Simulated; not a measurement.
# Si5F: what a guessed cell relaxes into, part 2 of 3

The task: take a trial cell of Si5F to zero force and stress.

DFT PBE, scalar-relativistic, plane waves, PAW. Earlier steps stand in the parts before.

**4. Coarse relaxation**

input.yaml reads:

```yaml
crystal:
  lattice:
    - [3.42792709, 0.0, 0.0]
    - [-1.71396355, 2.96867195, 0.0]
    - [0.0, 0.0, 6.48512726]
  atoms:
    - { symbol: Si, position: [0.33333333, 0.66666667, 0.0] }
    - { symbol: Si, position: [0.66666667, 0.33333333, 0.0] }
    - { symbol: Si, position: [0.0, 0.0, 0.66685836] }
    - { symbol: Si, position: [0.0, 0.0, 0.33314164] }
    - { symbol: Si, position: [0.0, 0.0, 0.5] }
    - { symbol: F, position: [0.0, 0.0, 0.0] }
basis:
  ecutwfc: 420
kpoints:
  mp_grid: { grid: [6, 6, 4] }
hamiltonian:
  xc: pbe
scf:
  occupations: { method: gaussian, width: 0.1 }
  lower_state_search: "off"
output:
  forces: true
  stress: true
  eigenvalues: true
relax:
  adjacent_minimum: "off"
  f_tol: 0.04
  max_steps: 70
  cell: { stress_tol: 0.4 }
```

Started as:

```bash
$ dft run input.yaml --threads 1 --pin off --max-ram 2048MiB --backend cpu --events-out ev --progress --plain --runs-dir out
```

The program printed:

```text
Warning: RAYON_NUM_THREADS=1 ignored (pool sized by the plan → 1); use --threads N
Engine: dft, aarch64-unknown-linux-gnu
Pseudopotentials: kind: paw
Pseudopotential: Si, paw, valence charge 4, recommended cutoff 420 eV (normal), Si.paw
Pseudopotential: F, paw, valence charge 7, recommended cutoff 420 eV (normal), F.paw
Functional definition: PBE
  parameter kappa = 0.804
  parameter beta = 0.06672455060314922
  exchange = pbe_x(kappa = kappa, mu = beta*pi^2/3)
  correlation = pbe_c(beta = beta)
Crystal: 6 atoms, lattice volume = 65.995 Å³
Basis set: ecut = 420 eV, 1305 PW (Γ), exchange–correlation on 48×48×90 points (8 copies of the dense FFT grid, shifted against one another)
Bands: 20, of which v1, the nominal top of the filled ones, is band 14 counted from 1 (13 counted from 0)
Symmetry: 24 space group operations
Space group: P6/mmm (ITA 191), of the structure as read, at distance tolerance 4.0e-5 Å
k-points: 21 of 144
Non-local potential: Si, projectors of the file, l = 0: 2, l = 1: 2, l = 2: 2
Non-local potential: F, projectors of the file, l = 0: 2, l = 1: 2, l = 2: 1
PAW form: soft (Blöchl's): semilocal exchange-correlation on the pseudo side does not see the compensation charge
PAW one-centre angular grid: Si, 110 points (default); XC on 64 Gauss nodes
PAW one-centre angular grid: F, 110 points (default); XC on 64 Gauss nodes
Initial density: superposition of atomic densities (neutral atoms: chi_scale 0, normalization atom), corrected by the library's trained network
Initial wavefunctions: pseudopotential atomic-orbital guess
Functional: x = pbe(κ = 0.804, μ = 0.2195149727645171), c = pbe(β = 0.06672455060314922)
SCF iter   1: F=—  HF=-5340.157102 eV  |F-HF|=—  |Δ(HF+E_count)|=         —  Δρ=2.15e0  dr2=3.84e3  ethr=1.77e-3  ⟨swp⟩=24.6  Hψ=7745  notcnv=0
preconditioner: auto → LDOS  [metal: Δε(μ)=0.009 eV  Ē_g=20.481 eV  σ=0.100 eV  W_gap=0.05  n_scr=22 (ndim 8)  ℏωp=18.8 eV  f_vac=0.293  D(μ)=9.48/eV (n_scr^D=136)  β→1.0]
SCF iter   2: F=—  HF=-4694.752573 eV  |F-HF|=—  |Δ(HF+E_count)|=    6.45e2  Δρ=2.09e0  dr2=2.73e3  ethr=1.77e-3  ⟨swp⟩=31.9  Hψ=11251  notcnv=1  defer=102
SCF iter   3: F=—  HF=-3912.431274 eV  |F-HF|=—  |Δ(HF+E_count)|=    7.82e2  Δρ=5.01e-1  dr2=1.36e2  ethr=1.77e-3  ⟨swp⟩=15.7  Hψ=5519  notcnv=0  defer=36
SCF iter   4: F=—  HF=-3880.410369 eV  |F-HF|=—  |Δ(HF+E_count)|=    3.20e1  Δρ=1.70e-1  dr2=1.53e1  ethr=1.77e-3  ⟨swp⟩=11.0  Hψ=2416  notcnv=0  defer=37
SCF iter   5: F=—  HF=-3881.979171 eV  |F-HF|=—  |Δ(HF+E_count)|=    1.57e0  Δρ=6.61e-2  dr2=3.12e0  ethr=1.77e-3  ⟨swp⟩=7.1  Hψ=1458  notcnv=0  defer=31
SCF iter   6: F=—  HF=-3881.551723 eV  |F-HF|=—  |Δ(HF+E_count)|=   4.27e-1  Δρ=2.22e-2  dr2=5.03e-1  ethr=1.77e-3  ⟨swp⟩=6.4  Hψ=1253  notcnv=0  defer=30
SCF iter   7: F=—  HF=-3881.512180 eV  |F-HF|=—  |Δ(HF+E_count)|=   3.95e-2  Δρ=7.21e-3  dr2=6.70e-2  ethr=1.77e-3  ⟨swp⟩=2.7  Hψ=632  notcnv=0  defer=25
SCF iter   8: F=—  HF=-3881.504656 eV  |F-HF|=—  |Δ(HF+E_count)|=   7.52e-3  Δρ=9.86e-4  dr2=3.07e-4  ethr=2.48e-4  ⟨swp⟩=2.5  Hψ=484  notcnv=0  defer=26
SCF iter   9: F=—  HF=-3881.504937 eV  |F-HF|=—  |Δ(HF+E_count)|=   2.82e-4  Δρ=2.30e-4  dr2=2.70e-5  ethr=1.14e-6  ⟨swp⟩=3.0  Hψ=793  notcnv=0  defer=25
SCF iter  10: F=—  HF=-3881.505038 eV  |F-HF|=—  |Δ(HF+E_count)|=   1.01e-4  Δρ=5.44e-5  dr2=7.21e-7  ethr=1.00e-7  ⟨swp⟩=2.0  Hψ=693  notcnv=0  defer=25
SCF iter  11: F=—  HF=-3881.505038 eV  |F-HF|=—  |Δ(HF+E_count)|=   3.25e-8  Δρ=1.89e-5  dr2=3.87e-7  ethr=3.70e-10  ⟨swp⟩=19.5  Hψ=4615  notcnv=0
SCF iter  12: F=-3881.505038 eV  HF=-3881.505038 eV  |F-HF|=1.25e-8  |Δ(HF+E_count)|=   5.79e-8  Δρ=3.52e-6  dr2=1.46e-8  ethr=3.70e-10  ⟨swp⟩=3.1  Hψ=1636  notcnv=0
SCF 1 converged in 12 iterations: F = -3881.505038 eV  dr2 = 1.46e-8
relax step   1: F+E_penalty+E_count = -3881.50503796 eV  Δ(F+E_penalty+E_count) = +0.000e0 eV  max|allowed force component| = 1.410e2 eV/Å  Δτ_max = 0.0000 Å  P = +328.481 GPa  Ω = 65.995 Å³  (12 SCF iters, dr2 threshold 1.00e-7 eV, accepted)
Crystal: 6 atoms, lattice volume = 69.224 Å³
Basis set: ecut = 420 eV, 1337 PW (Γ), exchange–correlation on 48×48×90 points (8 copies of the dense FFT grid, shifted against one another)
Initial density: handed on by an earlier stage of this run
Initial wavefunctions: those handed on with the density
SCF iter   1: F=—  HF=-3931.435045 eV  |F-HF|=—  |Δ(HF+E_count)|=         —  Δρ=4.52e-2  dr2=4.23e0  ethr=3.10e-3  ⟨swp⟩=7.3  Hψ=2579  notcnv=0
preconditioner: auto → Resta (q_TF=auto, 2.332 Å⁻¹)  ε∞=5.5  [insulator: Δε(μ)=0.104 eV  Ē_g=10.462 eV  σ=0.100 eV  W_gap=0.51  n_scr=22 (ndim 8)  ℏωp=22.3 eV  f_vac=0.000  D(μ)=2.88/eV (n_scr^D=22)  ε∞_Penn≈5.5]
SCF iter   2: F=—  HF=-3930.972006 eV  |F-HF|=—  |Δ(HF+E_count)|=   4.63e-1  Δρ=2.29e-2  dr2=9.95e-1  ethr=3.10e-3  ⟨swp⟩=2.8  Hψ=730  notcnv=0  defer=33
preconditioner: auto → Kerker (q_TF=auto, 2.332 Å⁻¹)  [metal: Δε(μ)=0.060 eV  Ē_g=10.415 eV  σ=0.100 eV  W_gap=0.33  n_scr=22 (ndim 8)  ℏωp=22.3 eV  f_vac=0.000  D(μ)=2.32/eV (n_scr^D=22)]
SCF iter   3: F=—  HF=-3930.834735 eV  |F-HF|=—  |Δ(HF+E_count)|=   1.37e-1  Δρ=4.07e-3  dr2=1.51e-2  ethr=3.10e-3  ⟨swp⟩=2.4  Hψ=585  notcnv=0  defer=33
SCF iter   4: F=—  HF=-3930.835588 eV  |F-HF|=—  |Δ(HF+E_count)|=   8.53e-4  Δρ=9.90e-4  dr2=1.04e-3  ethr=5.61e-5  ⟨swp⟩=2.6  Hψ=787  notcnv=0  defer=32
SCF iter   5: F=—  HF=-3930.835539 eV  |F-HF|=—  |Δ(HF+E_count)|=   4.85e-5  Δρ=2.06e-4  dr2=3.89e-5  ethr=3.86e-6  ⟨swp⟩=2.4  Hψ=556  notcnv=0  defer=32
SCF iter   6: F=—  HF=-3930.835600 eV  |F-HF|=—  |Δ(HF+E_count)|=   6.04e-5  Δρ=8.93e-5  dr2=5.83e-6  ethr=1.44e-7  ⟨swp⟩=2.1  Hψ=629  notcnv=0  defer=32
SCF iter   7: F=—  HF=-3930.835599 eV  |F-HF|=—  |Δ(HF+E_count)|=   5.98e-7  Δρ=3.42e-5  dr2=1.55e-6  ethr=2.16e-8  ⟨swp⟩=2.2  Hψ=628  notcnv=0  defer=32
SCF iter   8: F=-3930.835599 eV  HF=-3930.835599 eV  |F-HF|=2.89e-8  |Δ(HF+E_count)|=   1.23e-7  Δρ=1.23e-5  dr2=7.13e-8  ethr=2.22e-9  ⟨swp⟩=11.8  Hψ=2260  notcnv=0
SCF 2 converged in 8 iterations: F = -3930.835599 eV  dr2 = 7.13e-8
relax step   2: F+E_penalty+E_count = -3930.83559905 eV  Δ(F+E_penalty+E_count) = -4.933e1 eV  max|allowed force component| = 7.357e1 eV/Å  Δτ_max = 0.1920 Å  P = +227.340 GPa  Ω = 69.224 Å³  energy of the carried Pulay correction = -4.172e-3 eV  (8 SCF iters, dr2 threshold 6.00e-7 eV, accepted)
Crystal: 6 atoms, lattice volume = 75.135 Å³
Basis set: ecut = 420 eV, 1469 PW (Γ), exchange–correlation on 48×48×90 points (8 copies of the dense FFT grid, shifted against one another)
SCF iter   1: F=—  HF=-3957.584387 eV  |F-HF|=—  |Δ(HF+E_count)|=         —  Δρ=4.35e-2  dr2=5.43e0  ethr=3.10e-3  ⟨swp⟩=7.7  Hψ=2483  notcnv=0
preconditioner: auto → Kerker (q_TF=auto, 2.300 Å⁻¹)  [metal: Δε(μ)=0.029 eV  Ē_g=10.246 eV  σ=0.100 eV  W_gap=0.16  n_scr=22 (ndim 8)  ℏωp=21.4 eV  f_vac=0.000  D(μ)=2.90/eV (n_scr^D=22)]
SCF iter   2: F=—  HF=-3956.928851 eV  |F-HF|=—  |Δ(HF+E_count)|=   6.56e-1  Δρ=1.92e-2  dr2=9.41e-1  ethr=3.10e-3  ⟨swp⟩=2.9  Hψ=743  notcnv=0  defer=29
SCF iter   3: F=—  HF=-3956.789571 eV  |F-HF|=—  |Δ(HF+E_count)|=   1.39e-1  Δρ=5.82e-3  dr2=5.64e-2  ethr=3.10e-3  ⟨swp⟩=2.1  Hψ=568  notcnv=0  defer=29
SCF iter   4: F=—  HF=-3956.780860 eV  |F-HF|=—  |Δ(HF+E_count)|=   8.71e-3  Δρ=2.33e-3  dr2=5.70e-3  ethr=2.09e-4  ⟨swp⟩=2.0  Hψ=670  notcnv=0  defer=30
SCF iter   5: F=—  HF=-3956.779533 eV  |F-HF|=—  |Δ(HF+E_count)|=   1.33e-3  Δρ=6.63e-4  dr2=2.86e-4  ethr=2.11e-5  ⟨swp⟩=2.5  Hψ=675  notcnv=0  defer=30
SCF iter   6: F=—  HF=-3956.779696 eV  |F-HF|=—  |Δ(HF+E_count)|=   1.63e-4  Δρ=1.34e-4  dr2=5.78e-5  ethr=1.06e-6  ⟨swp⟩=2.2  Hψ=572  notcnv=0  defer=30
SCF iter   7: F=—  HF=-3956.779691 eV  |F-HF|=—  |Δ(HF+E_count)|=   5.04e-6  Δρ=4.72e-5  dr2=8.83e-6  ethr=2.14e-7  ⟨swp⟩=1.2  Hψ=411  notcnv=0  defer=30
SCF iter   8: F=-3956.779690 eV  HF=-3956.779690 eV  |F-HF|=9.01e-8  |Δ(HF+E_count)|=   9.57e-7  Δρ=8.25e-6  dr2=1.35e-7  ethr=2.22e-9  ⟨swp⟩=11.1  Hψ=2504  notcnv=0
the search or the solves at the SCF's close seem to have found levels that the self-consistency loop had missed (the run counts 2). By its estimate they hold under 1e-12 electrons; where the run keeps them, the occupations were computed again with them
SCF 3 converged in 8 iterations: F = -3956.779690 eV  dr2 = 1.35e-7
relax step   3: F+E_penalty+E_count = -3956.77969027 eV  Δ(F+E_penalty+E_count) = -2.594e1 eV  max|allowed force component| = 3.267e1 eV/Å  Δτ_max = 0.1560 Å  P = +139.825 GPa  Ω = 75.135 Å³  energy of the carried Pulay correction = -1.132e-2 eV  (8 SCF iters, dr2 threshold 6.00e-7 eV, accepted)
[... from here on, the SCF cycles and remarks between the steps are left out ...]
relax step   4: F+E_penalty+E_count = -3968.44739718 eV  Δ(F+E_penalty+E_count) = -1.167e1 eV  max|allowed force component| = 1.380e1 eV/Å  Δτ_max = 0.1122 Å  P = +80.588 GPa  Ω = 83.500 Å³  energy of the carried Pulay correction = -2.048e-2 eV  (8 SCF iters, dr2 threshold 6.00e-7 eV, accepted)
relax step   5: F+E_penalty+E_count = -3973.99142811 eV  Δ(F+E_penalty+E_count) = -5.544e0 eV  max|allowed force component| = 5.452e0 eV/Å  Δτ_max = 0.0781 Å  P = +43.699 GPa  Ω = 93.370 Å³  energy of the carried Pulay correction = -3.007e-2 eV  (8 SCF iters, dr2 threshold 6.00e-7 eV, accepted)
relax step   6: F+E_penalty+E_count = -3976.51776829 eV  Δ(F+E_penalty+E_count) = -2.526e0 eV  max|allowed force component| = 1.749e0 eV/Å  Δτ_max = 0.0507 Å  P = +21.166 GPa  Ω = 103.629 Å³  energy of the carried Pulay correction = -3.888e-2 eV  (8 SCF iters, dr2 threshold 6.00e-7 eV, accepted)
relax step   7: F+E_penalty+E_count = -3977.45730106 eV  Δ(F+E_penalty+E_count) = -9.395e-1 eV  max|allowed force component| = 3.872e-1 eV/Å  Δτ_max = 0.0240 Å  P = +6.519 GPa  Ω = 113.540 Å³  energy of the carried Pulay correction = -4.648e-2 eV  (8 SCF iters, dr2 threshold 6.00e-7 eV, accepted)
relax step   8: F+E_penalty+E_count = -3977.58411797 eV  Δ(F+E_penalty+E_count) = -1.268e-1 eV  max|allowed force component| = 4.211e-2 eV/Å  Δτ_max = 0.0106 Å  P = -0.071 GPa  Ω = 119.820 Å³  energy of the carried Pulay correction = -5.089e-2 eV  (8 SCF iters, dr2 threshold 6.00e-7 eV, accepted)
relax step   9: F+E_penalty+E_count = -3977.58491460 eV  Δ(F+E_penalty+E_count) = -7.966e-4 eV  max|allowed force component| = 3.796e-2 eV/Å  Δτ_max = 0.0015 Å  P = +0.004 GPa  Ω = 119.861 Å³  energy of the carried Pulay correction = -5.092e-2 eV  (4 SCF iters, dr2 threshold 6.00e-7 eV, accepted)
relax step  10: F+E_penalty+E_count = -3978.83363161 eV  Δ(F+E_penalty+E_count) = -1.249e0 eV  max|allowed force component| = 1.666e-1 eV/Å  Δτ_max = 0.0000 Å  P = +9.109 GPa  Ω = 119.861 Å³  stress off target by 1.19e1 GPa  SCF on the basis re-selected at this cell (its energy is not comparable with the rows above)  (8 SCF iters)
relax step  11: F+E_penalty+E_count = -3979.25030699 eV  Δ(F+E_penalty+E_count) = -4.167e-1 eV  max|allowed force component| = 1.190e-1 eV/Å  Δτ_max = 0.0106 Å  P = +2.210 GPa  Ω = 132.117 Å³  energy of the carried Pulay correction = -1.258e-2 eV  (8 SCF iters, dr2 threshold 6.00e-7 eV, accepted)
relax step  12: F+E_penalty+E_count = -3979.27491764 eV  Δ(F+E_penalty+E_count) = -2.461e-2 eV  max|allowed force component| = 5.237e-3 eV/Å  Δτ_max = 0.0240 Å  P = -0.805 GPa  Ω = 139.777 Å³  energy of the carried Pulay correction = -2.326e-2 eV  (8 SCF iters, dr2 threshold 6.00e-7 eV, accepted)
relax step  13: F+E_penalty+E_count = -3979.28441818 eV  Δ(F+E_penalty+E_count) = -9.501e-3 eV  max|allowed force component| = 1.366e-2 eV/Å  Δτ_max = 0.0023 Å  P = +0.190 GPa  Ω = 136.964 Å³  energy of the carried Pulay correction = -1.940e-2 eV  (7 SCF iters, dr2 threshold 6.00e-7 eV, accepted)
relax step  14: F+E_penalty+E_count = -3979.31024164 eV  Δ(F+E_penalty+E_count) = -2.582e-2 eV  max|allowed force component| = 1.203e-2 eV/Å  Δτ_max = 0.0000 Å  P = +0.390 GPa  Ω = 136.964 Å³  stress off target by 4.65e-1 GPa  SCF on the basis re-selected at this cell (its energy is not comparable with the rows above)  (6 SCF iters)
relax step  15: F+E_penalty+E_count = -3979.31096938 eV  Δ(F+E_penalty+E_count) = -7.277e-4 eV  max|allowed force component| = 2.928e-3 eV/Å  Δτ_max = 0.0007 Å  P = +0.019 GPa  Ω = 138.039 Å³  energy of the carried Pulay correction = -6.571e-4 eV  (6 SCF iters, dr2 threshold 5.41e-7 eV, accepted)
iter 1 solved again at ethr=7.84e-7 eV; its pass at ethr=3.10e-3 eV (dr2=2.12e-4 eV) is discarded
SCF iter   1: F=—  HF=-3979.311559 eV  |F-HF|=—  |Δ(HF+E_count)|=         —  Δρ=3.61e-5  dr2=3.67e-7  ethr=7.84e-7  ⟨swp⟩=3.1  Hψ=3556  notcnv=0
eigensolver tolerance schedule: the retry pair's looser diagonalisation over-reported the residual by 576.41 of it (diagonalisation noise at 0.17 of the residual, at the tolerance the schedule requests for it); recorded, not acted on — ethr = c·dr2/N_el stays at c = 1.0e-1
preconditioner: auto → Kerker (q_TF=auto, 2.079 Å⁻¹)  [metal: Δε(μ)=0.015 eV  Ē_g=6.971 eV  σ=0.100 eV  W_gap=0.09  n_scr=22 (ndim 8)  ℏωp=15.8 eV  f_vac=0.000  D(μ)=3.21/eV (n_scr^D=22)]
SCF iter   2: F=—  HF=-3979.311672 eV  |F-HF|=—  |Δ(HF+E_count)|=   1.13e-4  Δρ=1.68e-5  dr2=1.62e-7  ethr=1.36e-9  ⟨swp⟩=2.2  Hψ=713  notcnv=0
SCF iter   3: F=—  HF=-3979.311674 eV  |F-HF|=—  |Δ(HF+E_count)|=   1.65e-6  Δρ=7.90e-6  dr2=5.63e-8  ethr=6.01e-10  ⟨swp⟩=2.6  Hψ=635  notcnv=0
SCF iter   4: F=—  HF=-3979.311674 eV  |F-HF|=—  |Δ(HF+E_count)|=   2.49e-7  Δρ=1.76e-6  dr2=1.18e-8  ethr=2.09e-10  ⟨swp⟩=2.6  Hψ=701  notcnv=0
SCF iter   5: F=-3979.311674 eV  HF=-3979.311674 eV  |F-HF|=2.66e-10  |Δ(HF+E_count)|=   1.23e-8  Δρ=5.23e-7  dr2=7.59e-10  ethr=1.42e-11  ⟨swp⟩=5.4  Hψ=1644  notcnv=0
SCF 16 converged in 5 iterations: F = -3979.311674 eV  dr2 = 7.59e-10
relax step  16: F+E_penalty+E_count = -3979.31167396 eV  Δ(F+E_penalty+E_count) = -7.046e-4 eV  max|allowed force component| = 3.145e-3 eV/Å  Δτ_max = 0.0000 Å  P = +0.022 GPa  Ω = 138.039 Å³  stress off target by 2.72e-2 GPa  SCF on the basis re-selected at this cell (its energy is not comparable with the rows above)  (5 SCF iters)
basis re-selected at this cell: Δ(F+E_penalty+E_count) = -7.046e-4 eV, ΔP = +0.003 GPa vs the last step (what re-selecting the basis moved, of the pressure what is left beyond the Pulay correction that the steps carried, after the strain that the cell walked since its last selection, with what the two solves' SCF thresholds leave and, on support functions, any second-order correction that the steps lacked; it is no measure of the basis error at this ecutwfc). This SCF's stress stands 2.72e-2 GPa from its target on what of the cell is left free (relax.cell.stress_tol is 4.00e-1 GPa) and its largest allowed force component is 3.15e-3 eV/Å (relax.f_tol is 4.00e-2 eV/Å): within both
SCF converged after 5 iterations
Free energy (F): -3979.311674 eV
Harris-Foulkes:  -3979.311674 eV  (|F-HF|=2.66e-10)
Internal energy: -3979.295642 eV  (E = F + TS)
E sigma→0 (E₀):  -3979.303658 eV
Entropy (-TS):   -0.016032 eV (-2.672 meV/atom)
Fermi energy:    3.994976 eV
--- Per-component energies (eV) ---
  E_band       = -65.167536
  E_kinetic    = 393.939822
  E_local      = -1549.778142  (includes V_loc(G=0)·N_el)
  E_nonlocal   = 203.224888
  E_hartree    = 644.153779
  E_xc         = -348.887716
  E_vxc        = -326.410922  (∫ρ·V_xc dr)
  E_paw        = -2760.203705  (= ΣΔE_a)
  E_vpaw       = -74.451811  (= ΣTr[D̂ρ^β])
  E_aug_tail   = 0.002089  (compensation charges beyond the density's cutoff)
  E_ewald      = -561.746657
  E_smearing   = -0.016032  (= −TS)
  E_closure    = -0.000000  (closes the sum)
  Σ components = -3979.311674   (vs F -3979.311674, Δ=0.00e0)
--- Forces (eV/Å), atoms counted from 1 ---
  atom   1  Si     0.00000000     0.00000000     0.00000000
  atom   2  Si     0.00000000    -0.00000000     0.00000000
  atom   3  Si     0.00000000     0.00000000    -0.00314513
  atom   4  Si     0.00000000     0.00000000     0.00314513
  atom   5  Si     0.00000000     0.00000000     0.00000000
  atom   6  F     -0.00000000    -0.00000000     0.00000000
  max |Σ_I F_I| component: 3.70e-17 eV/Å
--- Stress (GPa, compression-positive) ---
        0.019319      -0.000000       0.000000
        0.000000       0.019319       0.000000
        0.000000       0.000000       0.027190
  P = ⅓ Tr σ = 0.0219 GPa (0.219 kbar)
--- Band table (eV; the first three rows and the last of 21) ---
  k-point 0: bands = ["-21.1206", "-6.1448", "-5.4062", "-4.7003", "-3.2249", "-3.2249", "-2.1762", "0.1722", "1.7807", "2.0074", "2.0074", "3.3104", "4.5668", "4.5668", "5.4203", "5.4203", "6.4094", "7.2378", "7.4354", "7.4354"]
  k-point 1: bands = ["-21.1206", "-6.1085", "-5.5986", "-4.3726", "-3.2248", "-3.2248", "-2.5288", "0.2531", "2.0075", "2.0075", "2.2557", "3.3105", "4.5117", "4.5117", "5.1600", "5.5258", "5.5258", "7.4290", "7.4290", "8.0479"]
  k-point 2: bands = ["-21.1205", "-6.0517", "-5.7569", "-4.0067", "-3.2247", "-3.2247", "-2.9438", "0.3031", "2.0076", "2.0076", "3.1424", "3.3106", "3.9501", "4.4652", "4.4652", "5.6264", "5.6264", "7.4213", "7.4213", "8.4139"]
  k-point 20: bands = ["-21.0721", "-5.5372", "-5.5372", "-5.1173", "-3.5677", "-2.9350", "-0.2807", "-0.2807", "0.8689", "1.4376", "1.4376", "1.6839", "3.7880", "3.7880", "4.0597", "4.0679", "4.0679", "8.3757", "8.3858", "8.3858"]
--- Relaxed structure (13 steps of the walk, 13 accepted, 3 SCFs on fresh bases) ---
  F+E_penalty+E_count = -3979.31167396 eV   max|allowed force component| = 3.145e-3 eV/Å   (the final SCF, on the basis selected at the relaxed cell)
  cell:  # Å, volume = 138.0392 Å³
    - [4.215001286877205, 3.549568119182044e-9, 0.0]
    - [-2.1075006465126185, 3.6502981896449755, 0.0]
    - [0.0, 0.0, 8.971731455489003]
  atoms:
    - { symbol: Si, position: [0.3333333333333333, 0.6666666666666666, 1.783283921737368e-19] }
    - { symbol: Si, position: [0.6666666666666665, 0.3333333333333333, 1.783283921737368e-19] }
    - { symbol: Si, position: [-4.014862077493256e-35, -7.19222365306771e-35, 0.7581424035276588] }
    - { symbol: Si, position: [3.6908259706763896e-34, 1.659954960395278e-34, 0.24185759647234106] }
    - { symbol: Si, position: [-6.55363626548611e-35, -4.0455117826206976e-35, 0.4999999999999999] }
    - { symbol: F, position: [-5.603858067604478e-35, 1.9502441208889227e-36, 1.783283921737368e-19] }
```

Wall time 44 s (1 thread of Arm Neoverse V2, shared host); peak memory 0.37 GiB.

The steps of the relaxation:

| step | energy from step 1 (eV/cell) | largest force component (eV/Å) | pressure (GPa) | volume (Å³) |
| --- | --- | --- | --- | --- |
| 1 | 0.0000 | 141.0166 | 328.48 | 66.00 |
| 2 | -49.3306 | 73.5675 | 227.34 | 69.22 |
| 3 | -75.2747 | 32.6715 | 139.83 | 75.13 |
| 4 | -86.9424 | 13.7986 | 80.59 | 83.50 |
| 5 | -92.4864 | 5.4516 | 43.70 | 93.37 |
| 6 | -95.0127 | 1.7486 | 21.17 | 103.63 |
| 7 | -95.9523 | 0.3872 | 6.52 | 113.54 |
| 8 | -96.0791 | 0.0421 | -0.07 | 119.82 |
| 9 | -96.0799 | 0.0380 | 0.00 | 119.86 |
| 10 | -97.3286 | 0.1666 | 9.11 | 119.86 |
| 11 | -97.7453 | 0.1190 | 2.21 | 132.12 |
| 12 | -97.7699 | 0.0052 | -0.81 | 139.78 |
| 13 | -97.7794 | 0.0137 | 0.19 | 136.96 |
| 14 | -97.8052 | 0.0120 | 0.39 | 136.96 |
| 15 | -97.8059 | 0.0029 | 0.02 | 138.04 |
| 16 | -97.8066 | 0.0031 | 0.02 | 138.04 |

Step 1 is the start. Steps 10, 14, 16 each repeat the geometry before them on a plane-wave basis chosen anew, so the energy can jump there without any move.

|  | before | after | change |
| --- | --- | --- | --- |
| a (Å) | 3.428 | 4.215 | +23.0 % |
| b (Å) | 3.428 | 4.215 | +23.0 % |
| c (Å) | 6.485 | 8.972 | +38.3 % |
| volume (Å³/atom) | 11.00 | 23.01 | +109.2 % |
| shortest distance (Å) | 1.082 | 2.170 | +100.5 % |
| space group (0.01 Å) | P6/mmm | P6/mmm | same |


Forces and stress were held to the start's 24 operations: a distortion of lower symmetry was not tested.

**5. Spin check on a coarse mesh**

input.yaml reads:

```yaml
crystal:
  lattice:
    - [4.2150012869, 0.0, 0.0]
    - [-2.1075006434, 3.6502981914, 0.0]
    - [0.0, 0.0, 8.9717314555]
  atoms:
    - { symbol: Si, position: [0.3333333333, 0.6666666667, 0.0] }
    - { symbol: Si, position: [0.6666666667, 0.3333333333, 0.0] }
    - { symbol: Si, position: [0.0, 0.0, 0.7581424035] }
    - { symbol: Si, position: [0.0, 0.0, 0.2418575965] }
    - { symbol: Si, position: [0.0, 0.0, 0.5] }
    - { symbol: F, position: [0.0, 0.0, 0.0], spin: 1.0 }
basis:
  ecutwfc: 420
kpoints:
  mp_grid: { grid: [6, 6, 2] }
hamiltonian:
  xc: pbe
scf:
  occupations: { method: gaussian, width: 0.1 }
  lower_state_search: "off"
output:
  forces: true
  stress: true
  eigenvalues: true
  populations: true
magnetization:
  spin_polarized: true
```

Started as:

```bash
$ dft run input.yaml --threads 1 --pin off --max-ram 2048MiB --backend cpu --events-out ev --progress --plain --runs-dir out
```

The program printed (excerpt; [...] marks lines left out):

```text
[...]
SCF converged after 14 iterations
Magnetization: 0.0000 μB (13.5000 up, 13.5000 down)
Absolute magnetization: 0.0000 μB (∫|ρ↑−ρ↓|, with the PAW one-centre terms)
Spin contamination: 0.0000 ħ² per cell (⟨S²⟩ above its minimum at these occupations)
[...]
--- Löwdin populations: 6 sites ---
  site symbol       q [e]    m [muB]
     0     Si      3.8336     0.0000
     1     Si      3.8336     0.0000
     2     Si      3.7888     0.0000
     3     Si      3.7888     0.0000
     4     Si      4.0008     0.0000
     5      F      7.4390     0.0000
  spilling = 0.011682 (of n_electrons = 27.000000)
```

Wall time 7.6 s (1 thread of Arm Neoverse V2, shared host); peak memory 0.37 GiB.

By site:

```csv
atom,Löwdin electrons
Si1,3.83
Si2,3.83
Si3,3.79
Si4,3.79
Si5,4.00
F6,7.44
```

The Löwdin counts miss 0.32 of the 27 electrons, which the atomic orbitals do not span, so they are no charges.

The same cell is solved with trial moments on F. The largest site moment that stays is 0.00 μB and the cell's total 0.00 μB. The workflow keeps spin only above 0.25 μB on a site, so the next run goes without spin.

(Part 2 of 3 ends here.)
